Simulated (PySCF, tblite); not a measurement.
# C4H11GaO: a rotation path, then NMR shifts on frames

Aim: move C4H11GaO (`CC(C)(C)[O][GaH2]`) away from its starting geometry and see how NMR shifts follow the geometry.

Computed with tblite 0.8.0 and PySCF 2.14.0, with density-fitted response routines of our own, on a single molecule in the gas phase. Atoms are numbered from 0 throughout.

## Step 1: The molecule as given

17 atoms, charge 0, multiplicity 1; geometry from: GFN2-xTB.

Bonds of the start (Å): C0–C1 1.53, C1–C2 1.53, C1–C3 1.53, C1–O4 1.41, O4–Ga5 1.70, C0–H6 1.09, C0–H7 1.09, C0–H8 1.09, C2–H9 1.09, C2–H10 1.09, C2–H11 1.09, C3–H12 1.09, C3–H13 1.09, C3–H14 1.09, Ga5–H15 1.54, Ga5–H16 1.56.

## Step 2: A band between two rotamers with GFN2-xTB

What the job is given:

```
{"job": {"kind": "neb", "xc": "GFN2-xTB", "basis": "xTB", "atoms": [2, 1, 4, 5], "turn": 120}, "charge": 0, "multiplicity": 1}
C     -0.966422     0.406954    -1.165413
C     -0.313343    -0.014735     0.153028
C     -1.226210     0.331293     1.331792
C     -0.015396    -1.515682     0.139032
O      0.896224     0.703325     0.301238
Ga     2.574716     0.873307     0.485824
H     -1.905613    -0.119719    -1.312556
H     -0.296390     0.182030    -1.993472
H     -1.154768     1.477854    -1.154688
H     -2.172086    -0.197368     1.250351
H     -0.738946     0.051897     2.264520
H     -1.414262     1.402120     1.348221
H     -0.930929    -2.091183     0.028156
H      0.656967    -1.742906    -0.688213
H      0.475857    -1.795216     1.071005
H      2.934214     2.364561     0.567031
H      3.589389    -0.304503     0.557511
```

With the program's defaults for keys left out, this is: GFN2-xTB climbing-image nudged elastic band, gas phase.

On the command line:

```console
$ OMP_NUM_THREADS=1 python probes_run.py task.json out
```

This one command runs all jobs of the session in turn.

Standard output:

```text
image   E - E0 / eV
  0       0.0000
  1       0.0024
  2       0.0055
  3       0.0087
  4       0.0101
  5       0.0088
  6       0.0055
  7       0.0021
  8       0.0000
```

The final band, with the dihedral C2–C1–O4–Ga5:

```tsv
image	dihedral (°)	energy (eV)	energy (kcal/mol)
0	120	0.000	0.0
1	135	0.002	0.1
2	150	0.006	0.1
3	166	0.009	0.2
4	182	0.010	0.2
5	197	0.009	0.2
6	213	0.005	0.1
7	228	0.002	0.0
8	241	0.000	0.0
```

## Step 3: NMR shieldings: image 0, PBE0/pcSseg-1

What the job is given:

```
{"job": {"kind": "nmr", "xc": "PBE0", "basis": "pcSseg-1", "pop": false}, "charge": 0, "multiplicity": 1}
C     -0.966400     0.407000    -1.165400
C     -0.313300    -0.014700     0.153000
C     -1.226200     0.331300     1.331800
C     -0.015400    -1.515700     0.139000
O      0.896200     0.703300     0.301200
Ga     2.574700     0.873300     0.485800
H     -1.905600    -0.119700    -1.312600
H     -0.296400     0.182000    -1.993500
H     -1.154800     1.477900    -1.154700
H     -2.172100    -0.197400     1.250400
H     -0.738900     0.051900     2.264500
H     -1.414300     1.402100     1.348200
H     -0.930900    -2.091200     0.028200
H      0.657000    -1.742900    -0.688200
H      0.475900    -1.795200     1.071000
H      2.934200     2.364600     0.567000
H      3.589400    -0.304500     0.557500
```

Method: GIAO PBE0/pcSseg-1 NMR shielding, non-relativistic, gas phase.

Standard output:

```text
coarse grid: 60512 points
cycle   1  E = -2158.1752844826  dE = -2.864e-02  |g| = 1.240e+00  |ddm| = 3.545e+00
cycle   2  E = -2157.5707665375  dE =  6.045e-01  |g| = 2.126e+00  |ddm| = 2.117e+00
cycle   3  E = -2158.3289668925  dE = -7.582e-01  |g| = 4.562e-01  |ddm| = 1.789e+00
cycle   4  E = -2158.3669795957  dE = -3.801e-02  |g| = 8.548e-02  |ddm| = 3.577e-01
cycle   5  E = -2158.3678214950  dE = -8.419e-04  |g| = 2.164e-02  |ddm| = 7.740e-02
cycle   6  E = -2158.3678829550  dE = -6.146e-05  |g| = 8.356e-03  |ddm| = 1.961e-02
cycle   7  E = -2158.3678972737  dE = -1.432e-05  |g| = 9.909e-04  |ddm| = 6.042e-03
cycle   8  E = -2158.3678974658  dE = -1.921e-07  |g| = 4.310e-04  |ddm| = 1.470e-03
final grid: 128424 points
cycle   9  E = -2158.3678498704  dE = -4.145e-08  |g| = 5.632e-04  |ddm| = 2.088e-03
cycle  10  E = -2158.3678498031  dE =  6.734e-08  |g| = 7.768e-04  |ddm| = 1.196e-03
cycle  11  E = -2158.3678499490  dE = -1.459e-07  |g| = 1.205e-04  |ddm| = 7.149e-04
cycle  12  E = -2158.3678499516  dE = -2.588e-09  |g| = 1.017e-05  |ddm| = 8.120e-05
cycle  13  E = -2158.3678499516  dE = -1.228e-11  |g| = 5.039e-06  |ddm| = 1.306e-05
converged SCF energy = -2158.3678499516

GIAO shielding tensors (ppm)
atom      isotropic    diamagn.    paramagn.     s11        s22        s33       span
  0 C      151.508     248.251     -96.743    132.128    137.293    185.104     52.977
  1 C      108.937     238.175    -129.237     82.246     92.636    151.930     69.684
  2 C      151.421     247.984     -96.564    131.973    137.200    185.089     53.116
  3 C      151.499     250.019     -98.521    134.532    136.209    183.755     49.223
  4 O      143.375     404.437    -261.062     26.585    100.412    303.128    276.543
  5 Ga    1366.153    2641.076   -1274.923   1238.904   1285.336   1574.219    335.314
  6 H       30.507      31.007      -0.500     26.953     28.075     36.494      9.541
  7 H       30.419      31.144      -0.725     27.317     28.596     35.344      8.027
  8 H       30.006      30.760      -0.754     27.042     27.895     35.081      8.039
  9 H       30.509      30.646      -0.136     26.955     28.075     36.497      9.542
 10 H       30.421      30.743      -0.321     27.327     28.606     35.332      8.005
 11 H       30.007      30.462      -0.455     27.052     27.891     35.078      8.026
 12 H       30.308      31.225      -0.917     26.801     27.951     36.172      9.370
 13 H       30.235      31.835      -1.599     27.626     28.263     34.817      7.191
 14 H       30.236      31.715      -1.479     27.617     28.286     34.807      7.190
 15 H       26.476      28.833      -2.358     20.061     21.057     38.309     18.248
 16 H       25.858      28.331      -2.473     20.053     20.470     37.050     16.996
```

Run time: 24 s. Hardware: 1 thread of Intel Xeon Platinum 8488C, shared host; peak memory 0.84 GiB.

Shifts follow as δ = σ(reference) − σ, with reference shieldings (ppm) from runs at the same level and on the same kind of geometry: 1H TMS 31.72, 13C TMS 186.9, 17O H2O 336.1. The references are single molecules in the gas phase, so shifts against H2O, NH3, PH3, H3PO4 or CFCl3 are not on the usual liquid scales and can be off by tens of ppm. Each atom is listed at this fixed geometry, with no averaging over motion; a spectrum would average atoms that exchange fast.

```tsv
atoms	environment	σ (ppm)	δ (ppm)
C1	fully substituted sp3 carbon bonded to O	108.9	78.0
C2	methyl carbon	151.4	35.5
C3	methyl carbon	151.5	35.4
C0	methyl carbon	151.5	35.4
H16	hydrogen on a Ga bonded to O	25.86	5.86
H15	hydrogen on a Ga bonded to O	26.48	5.24
H8	hydrogen on a methyl carbon	30.01	1.71
H11	hydrogen on a methyl carbon	30.01	1.71
H13	hydrogen on a methyl carbon	30.24	1.48
H14	hydrogen on a methyl carbon	30.24	1.48
H12	hydrogen on a methyl carbon	30.31	1.41
H7	hydrogen on a methyl carbon	30.42	1.30
H10	hydrogen on a methyl carbon	30.42	1.30
H6	hydrogen on a methyl carbon	30.51	1.21
H9	hydrogen on a methyl carbon	30.51	1.21
O4	oxygen bonded to C, Ga	143.4	192.7
Ga5	Ga bonded to O, 2 H	1366	–
```

## Step 4: NMR shieldings: image 2, PBE0/pcSseg-1

What the job is given:

```
{"job": {"kind": "nmr", "xc": "PBE0", "basis": "pcSseg-1", "pop": false}, "charge": 0, "multiplicity": 1}
C     -0.870400     0.377200    -1.157300
C     -0.313200    -0.027500     0.209600
C     -1.295600     0.355400     1.319100
C     -0.034600    -1.532300     0.238300
O      0.890900     0.678700     0.432700
Ga     2.569300     0.906900     0.365700
H     -1.805500    -0.136800    -1.358300
H     -0.148500     0.123200    -1.933900
H     -1.039800     1.451000    -1.182300
H     -2.243700    -0.156700     1.179900
H     -0.877400     0.083000     2.286500
H     -1.458000     1.430600     1.304600
H     -0.947000    -2.093700     0.051100
H      0.703800    -1.776100    -0.526000
H      0.365800    -1.812500     1.211800
H      2.934100     2.269000     0.977400
H      3.562900    -0.127400    -0.235700
```

With the program's defaults for keys left out, this is: GIAO PBE0/pcSseg-1 NMR shielding, non-relativistic, gas phase.

Standard output:

```text
coarse grid: 60512 points
cycle   1  E = -2158.1752499670  dE = -2.603e-02  |g| = 1.240e+00  |ddm| = 3.545e+00
cycle   2  E = -2157.5724692433  dE =  6.028e-01  |g| = 2.124e+00  |ddm| = 2.118e+00
cycle   3  E = -2158.3293175906  dE = -7.568e-01  |g| = 4.545e-01  |ddm| = 1.788e+00
cycle   4  E = -2158.3669983340  dE = -3.768e-02  |g| = 8.564e-02  |ddm| = 3.564e-01
cycle   5  E = -2158.3678436377  dE = -8.453e-04  |g| = 2.160e-02  |ddm| = 7.741e-02
cycle   6  E = -2158.3679045878  dE = -6.095e-05  |g| = 8.332e-03  |ddm| = 1.954e-02
cycle   7  E = -2158.3679188160  dE = -1.423e-05  |g| = 9.947e-04  |ddm| = 6.034e-03
cycle   8  E = -2158.3679190111  dE = -1.951e-07  |g| = 4.293e-04  |ddm| = 1.477e-03
final grid: 128424 points
cycle   9  E = -2158.3678982724  dE = -3.684e-08  |g| = 5.468e-04  |ddm| = 1.955e-03
cycle  10  E = -2158.3678982181  dE =  5.431e-08  |g| = 7.208e-04  |ddm| = 1.143e-03
cycle  11  E = -2158.3678983473  dE = -1.292e-07  |g| = 1.021e-04  |ddm| = 6.713e-04
cycle  12  E = -2158.3678983492  dE = -1.866e-09  |g| = 1.093e-05  |ddm| = 7.137e-05
cycle  13  E = -2158.3678983492  dE = -1.728e-11  |g| = 4.707e-06  |ddm| = 1.273e-05
converged SCF energy = -2158.3678983492

GIAO shielding tensors (ppm)
atom      isotropic    diamagn.    paramagn.     s11        s22        s33       span
  0 C      150.203     248.710     -98.507    128.330    137.321    184.958     56.628
  1 C      109.259     238.372    -129.113     84.322     91.408    152.047     67.725
  2 C      152.294     247.872     -95.578    134.651    137.247    184.983     50.332
  3 C      151.571     249.804     -98.233    132.909    137.493    184.312     51.403
  4 O      144.694     404.446    -259.752     28.709    100.214    305.160    276.451
  5 Ga    1365.194    2641.204   -1276.010   1239.886   1285.694   1570.002    330.116
  6 H       30.476      31.182      -0.706     26.895     27.992     36.540      9.645
  7 H       30.418      31.485      -1.067     27.446     28.740     35.070      7.624
  8 H       30.085      31.029      -0.944     27.289     27.901     35.065      7.776
  9 H       30.577      30.611      -0.033     27.008     28.215     36.509      9.501
 10 H       30.262      30.546      -0.284     27.142     28.354     35.290      8.148
 11 H       30.018      30.437      -0.419     26.964     27.992     35.097      8.133
 12 H       30.343      31.182      -0.839     26.786     27.988     36.254      9.469
 13 H       30.070      31.848      -1.778     27.204     28.542     34.464      7.260
 14 H       30.379      31.476      -1.096     27.858     28.061     35.219      7.362
 15 H       26.465      28.790      -2.325     20.101     21.019     38.275     18.175
 16 H       25.859      28.419      -2.559     19.996     20.510     37.072     17.076
```

It took 23 s on 1 thread of Intel Xeon Platinum 8488C, shared host; peak memory 0.85 GiB.

Key values: δ C1 77.7, C0 36.7, C3 35.4, C2 34.6, H16 5.86, H15 5.25 ppm.

(Continued in part 2 of 2.)
